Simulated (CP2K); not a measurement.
**C2H4Ge (SMILES C#[C][GeH3]): IPEA1-xTB**

What is the energy change on altering one bond length of C2H4Ge at IPEA1-xTB? 

The calculation is run with CP2K 2026.2.

4 further runs of the same task are left out: 2 that didn't finish, 2 set aside as unsound or not needed.

## 1. Starting point

The species is C2H4Ge (7 atoms), meant as a singlet with charge 0. SMILES: `C#[C][GeH3]`. The coordinates come from a PBE0-D4/def2-TZVP relaxation.

Bond lengths: C1–C2 1.205 Å, C2–Ge3 1.899 Å, C1–H4 1.066 Å, Ge3–H5 1.533 Å, Ge3–H6 1.533 Å, Ge3–H7 1.533 Å. Angles: C1–C2–Ge3 180.0°, C2–C1–H4 180.0°, C2–Ge3–H5 108.7°, C2–Ge3–H6 108.7°, C2–Ge3–H7 108.7°, H5–Ge3–H6 110.3°, H5–Ge3–H7 110.3°, H6–Ge3–H7 110.3°.

## 2. Energy and gradient at IPEA1-xTB

Input file molecule.xyz:

```xyz
7

C     -0.810400    -1.833500     0.129100
C     -0.318200    -0.736700     0.047700
Ge     0.458400     0.991600    -0.081000
H     -1.245800    -2.803700     0.201200
H      0.128400     1.576300    -1.459100
H     -0.127400     1.876400     1.025300
H      1.976100     0.861500     0.091000
```

Input file molecule.inp:

```
&GLOBAL
  PROJECT molecule
  RUN_TYPE ENERGY_FORCE
  PRINT_LEVEL MEDIUM
&END

&FORCE_EVAL
  METHOD Quickstep
  &DFT
    # Quickstep
    &QS
      METHOD XTB
      EPS_DEFAULT 1.0E-10
      &XTB
        GFN_TYPE TBLITE
        &TBLITE
          METHOD IPEA1
        &END
        CHECK_ATOMIC_CHARGES F
      &END
    &END
    &POISSON
      PERIODIC NONE
      POISSON_SOLVER ANALYTIC
    &END
    &SCF
      SCF_GUESS ATOMIC
      EPS_SCF 1.0E-06
      MAX_SCF 150
      ADDED_MOS 2
      &DIAGONALIZATION
        ALGORITHM STANDARD
      &END
      &MIXING
        METHOD DIRECT_P_MIXING
        ALPHA 0.4
      &END
      &SMEAR ON
        METHOD FERMI_DIRAC
        ELECTRONIC_TEMPERATURE [K] 300
      &END
    &END
    &PRINT
      &MOMENTS
        PERIODIC F
        REFERENCE COM
        MAX_MOMENT 1
      &END
      &MO ON
        ENERGIES T
        OCCUPATION_NUMBERS T
        NDIGITS 6
        &EACH
          QS_SCF 0
        &END
        ADD_LAST NUMERIC
      &END
      &HIRSHFELD OFF
      &END
    &END
  &END
  # atoms, cell and kinds
  &SUBSYS
    &CELL
      ABC 13.2 14.7 12.5
      PERIODIC NONE
    &END
    &TOPOLOGY
      COORD_FILE_NAME molecule.xyz
      COORD_FILE_FORMAT XYZ
      &CENTER_COORDINATES
      &END
    &END
  &END
  &PRINT
    &FORCES ON
    &END
  &END
&END
```

Run with:

```
$ OMP_NUM_THREADS=1 cp2k.psmp molecule.inp > molecule.out
```

Standard output:

```text
CP2K| version string:                                       CP2K version 2026.2
[...]
 GLOBAL| Method name                                                        CP2K
[...]
 GLOBAL| Run type                                                   ENERGY_FORCE
[...]
                             - Atoms:                                          7
[...]
                             - Spherical basis functions:                     27
[...]
 Number of electrons:                                                         16
[...]
  *** SCF run converged in    11 steps ***
[...]
  Fermi energy:                                                -0.27120210310520
[...]
 TB_DIPOLE| Moment [Debye]         -0.97103839      -2.16279237       0.16077898
 TB_DIPOLE| Derivative [a.u.]       0.00000000       0.00000000       0.00000000
[...]
 ENERGY| Total FORCE_EVAL ( QS ) energy [hartree]             -9.200440453442148
 FORCES| Atomic forces [hartree/bohr]
 FORCES|   Atom     x               y               z               |f|
 FORCES|      1 -1.48077123E-02 -3.30089057E-02  2.45307989E-03   3.62611886E-02
 FORCES|      2  1.29057220E-02  2.87350987E-02 -2.13553930E-03   3.15725210E-02
 FORCES|      3  7.38890354E-03  1.64566729E-02 -1.22685629E-03   1.80810164E-02
 FORCES|      4  1.83447575E-03  4.10728169E-03 -3.05075791E-04   4.50867335E-03
 FORCES|      5  5.75067270E-03 -7.56208945E-03  2.11631875E-02   2.31977572E-02
 FORCES|      6  9.69742864E-03 -1.21966383E-02 -1.71850265E-02   2.31974836E-02
 FORCES|      7 -2.27694903E-02  3.46858016E-03 -2.76376943E-03   2.31973955E-02
 FORCES| Sum     6.93889390E-18 -3.97685357E-16  6.98226199E-17
 FORCES| Total atomic force                                       4.03827921E-16
[...]
```

It took 0.99 s on 1 thread of Intel Xeon 6975P-C (Granite Rapids), shared host; peak memory 0.19 GiB.

## 3. The distorted shape

Input file molecule.xyz:

```xyz
7

C     -1.082200    -2.438383     0.174143
C     -0.590000    -1.341583     0.092743
Ge     0.458400     0.991600    -0.081000
H     -1.517600    -3.408583     0.246243
H      0.128400     1.576300    -1.459100
H     -0.127400     1.876400     1.025300
H      1.976100     0.861500     0.091000
```

Input file gas.inp:

```
&global
 project_name gas
 run_type ENERGY_FORCE
 print_level MEDIUM
&end global

&force_eval
 method QS
 &dft
  # Quickstep
  &qs
   method XTB
   eps_default 1.0E-10
   &xtb
    gfn_type TBLITE
    &tblite
     method IPEA1
    &end tblite
    check_atomic_charges F
   &end xtb
  &end qs
  &poisson
   periodic NONE
   poisson_solver ANALYTIC
  &end poisson
  # self-consistent field
  &scf
   scf_guess ATOMIC
   eps_scf 1.0E-06
   max_scf 150
   added_mos 2
   &diagonalization
    algorithm STANDARD
   &end diagonalization
   &mixing
    method DIRECT_P_MIXING
    alpha 0.4
   &end mixing
   &smear ON
    method FERMI_DIRAC
    electronic_temperature [K] 300
   &end smear
  &end scf
  &print
   &moments
    periodic F
    reference COM
    max_moment 1
   &end moments
   &mo ON
    energies T
    occupation_numbers T
    ndigits 6
    &each
     qs_scf 0
    &end each
    add_last NUMERIC
   &end mo
   &hirshfeld OFF
   &end hirshfeld
  &end print
 &end dft
 &subsys
  &cell
   abc 13.5 15.3 12.5
   periodic NONE
  &end cell
  &topology
   coord_file_name molecule.xyz
   coord_file_format XYZ
   &center_coordinates
   &end center_coordinates
  &end topology
 &end subsys
 # extra output
 &print
  &forces ON
  &end forces
 &end print
&end force_eval
```

Run with:

```
$ OMP_NUM_THREADS=1 cp2k.psmp -i gas.inp -o gas.out
```

Standard output:

```text
CP2K| version string:                                       CP2K version 2026.2
[...]
 GLOBAL| Method name                                                        CP2K
[...]
 GLOBAL| Run type                                                   ENERGY_FORCE
[...]
                             - Atoms:                                          7
[...]
                             - Spherical basis functions:                     27
[...]
 Number of electrons:                                                         16
[...]
  *** SCF run converged in    11 steps ***
[...]
  Fermi energy:                                                -0.35467288742668
[...]
 TB_DIPOLE| Moment [Debye]         -0.43495029      -0.96917858       0.07198422
 TB_DIPOLE| Derivative [a.u.]       0.00000000       0.00000000       0.00000000
[...]
 ENERGY| Total FORCE_EVAL ( QS ) energy [hartree]             -9.103441486620971
 FORCES| Atomic forces [hartree/bohr]
 FORCES|   Atom     x               y               z               |f|
 FORCES|      1 -3.89158130E-03 -8.69285965E-03  6.46307212E-04   9.54609486E-03
 FORCES|      2  4.04884523E-02  9.01037117E-02 -6.70987581E-03   9.90101816E-02
 FORCES|      3 -2.18083572E-02 -4.85285221E-02  3.61167869E-03   5.33260361E-02
 FORCES|      4  2.66055583E-03  5.94796117E-03 -4.41504781E-04   6.53082888E-03
 FORCES|      5  2.10089468E-03 -1.50049162E-02  2.10291352E-02   2.59188309E-02
 FORCES|      6  5.91581942E-03 -1.94836213E-02 -1.60373276E-02   2.59191878E-02
 FORCES|      7 -2.54657836E-02 -4.34175360E-03 -2.09841290E-03   2.59183390E-02
 FORCES| Sum    -6.24500451E-17 -2.40259201E-16  7.50267903E-17
 FORCES| Total atomic force                                       2.59332820E-16
[...]
```

It took 0.89 s on 1 thread of Intel Xeon 6975P-C (Granite Rapids), shared host; peak memory 0.19 GiB.

## 4. Results

At IPEA1-xTB:

```
                                                          quantity        value
                                         first shape: total energy  -9.20044 Eh
            first shape: dipole moment (from atomic charges alone)       2.38 D
                                          first shape: HOMO energy    -13.76 eV
                                          first shape: LUMO energy     -6.48 eV
                                        first shape: HOMO–LUMO gap      7.27 eV
                             first shape: largest force on an atom   1.865 eV/Å
                                     distorted shape: total energy  -9.10344 Eh
        distorted shape: dipole moment (from atomic charges alone)       1.06 D
                                      distorted shape: HOMO energy    -13.16 eV
                                      distorted shape: LUMO energy     -8.76 eV
                                    distorted shape: HOMO–LUMO gap      4.40 eV
                         distorted shape: largest force on an atom   5.091 eV/Å
energy change with the C2–Ge3 bond stretched from 1.899 to 2.564 Å     2.639 eV
```

**Reading.** With the C2–Ge3 bond stretched from 1.899 to 2.564 Å the energy rises by 2.64 eV (61 kcal/mol). The first shape isn't relaxed at this level, so the change isn't measured from a minimum. The largest force (first shape) is 1.86 eV/Å: the shape isn't a stationary point for this species at this level. The dipole (first shape) comes from point charges on the atoms alone, without atomic dipoles, so it is partial. The dipole (distorted shape) comes from point charges on the atoms alone, without atomic dipoles, so it is partial.
